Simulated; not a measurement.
**CsW: one candidate structure**

Where does CsW go from the start given, AuCd (B19) type (Pmma, No. 51)?

Computed with an electronic-structure code (DFT PBE, scalar-relativistic, plane waves, PAW, unless a step's input says otherwise).

### 1 Starting point

It takes space group Pmma (No. 51, orthorhombic). The conventional cell has a = 5.673 Å, b = 3.754 Å, c = 5.792 Å, α = 90.00°, β = 90.00°, γ = 90.00°. Around Cs (site symmetry mm2) lie 8 W at 3.45 to 3.48 Å and 4 Cs at 3.57 to 3.75 Å. W (site symmetry mm2) has 8 Cs at 3.45 to 3.48 Å and 4 W at 3.58 to 3.75 Å as nearest neighbours.

Coordinates:

```cif
data_structure
_symmetry_space_group_name_H-M 'Pmma'
_symmetry_Int_Tables_number 51
_cell_length_a 5.6731
_cell_length_b 3.7543
_cell_length_c 5.7923
_cell_angle_alpha 90.000
_cell_angle_beta 90.000
_cell_angle_gamma 90.000
_cell_volume 123.37
loop_
_atom_site_label
_atom_site_type_symbol
_atom_site_symmetry_multiplicity
_atom_site_Wyckoff_symbol
_atom_site_fract_x
_atom_site_fract_y
_atom_site_fract_z
_atom_site_occupancy
Cs1 Cs 2 e 0.75000 0.00000 0.68700 1
W1 W 2 f 0.75000 0.50000 0.18800 1
```

### 2 Probe: one point at the start

Input file input.yaml:

```yaml
crystal:
  lattice:
    - [5.6731067182, 0.0, 0.0]
    - [0.0, 3.7542617988, 0.0]
    - [0.0, 0.0, 5.7922896324]
  atoms:
    - { symbol: Cs, position: [0.75, 0.0, 0.687] }
    - { symbol: Cs, position: [0.25, 0.0, 0.313] }
    - { symbol: W, position: [0.75, 0.5, 0.188] }
    - { symbol: W, position: [0.25, 0.5, 0.812] }
basis:
  ecutwfc: 420
kpoints:
  mp_grid: { grid: [4, 6, 4] }
hamiltonian:
  xc: pbe
scf:
  occupations: { method: gaussian, width: 0.1 }
  lower_state_search: "off"
output:
  forces: true
  stress: true
  eigenvalues: true
```

The run is started by

```sh
dft run input.yaml --threads 1 --pin off --max-ram 2560MiB --backend cpu --events-out ev --progress --plain --runs-dir out
```

The program printed, cut to the lines that bear on the results:

```text
[...]
SCF converged after 7 iterations
Free energy (F): -32097.732327 eV
[...]
E sigma→0 (E₀):  -32097.709207 eV
Entropy (-TS):   -0.046242 eV (-11.560 meV/atom)
Fermi energy:    10.614834 eV
[...]
--- Forces (eV/Å), atoms counted from 1 ---
  atom   1  Cs     0.00000000     0.00000000     0.46829033
  atom   2  Cs     0.00000000     0.00000000    -0.46829033
  atom   3  W      0.00000000     0.00000000    -2.06066366
  atom   4  W      0.00000000     0.00000000     2.06066366
[...]
--- Stress (GPa, compression-positive) ---
       -3.444123       0.000000       0.000000
        0.000000      -5.140379       0.000000
        0.000000       0.000000      -2.630350
  P = ⅓ Tr σ = -3.7383 GPa (-37.383 kbar)
--- Band table (eV; the first three rows and the last of 36) ---
  k-point 0: bands = ["-63.5272", "-63.5259", "-27.7488", "-27.7317", "-27.7272", "-27.7003", "-27.6964", "-27.6961", "-11.2975", "-10.9442", "1.0040", "1.3278", "2.1836", "2.5071", "2.5958", "2.9442", "6.7669", "7.9120", "8.9323", "9.0592", "9.6829", "10.4091", "10.4704", "10.8768", [...]
[...]
```

Run time: 6.5 s. Hardware: 1 thread of Arm Neoverse V1, shared host; peak memory 0.41 GiB.

From the probe: pressure -3.7 GPa, largest force 2.06 eV/Å, gap on this mesh none (metal). With stress or forces this large, a rough relaxation on a coarse mesh goes ahead of the careful one.

[end of part 1 of 4]
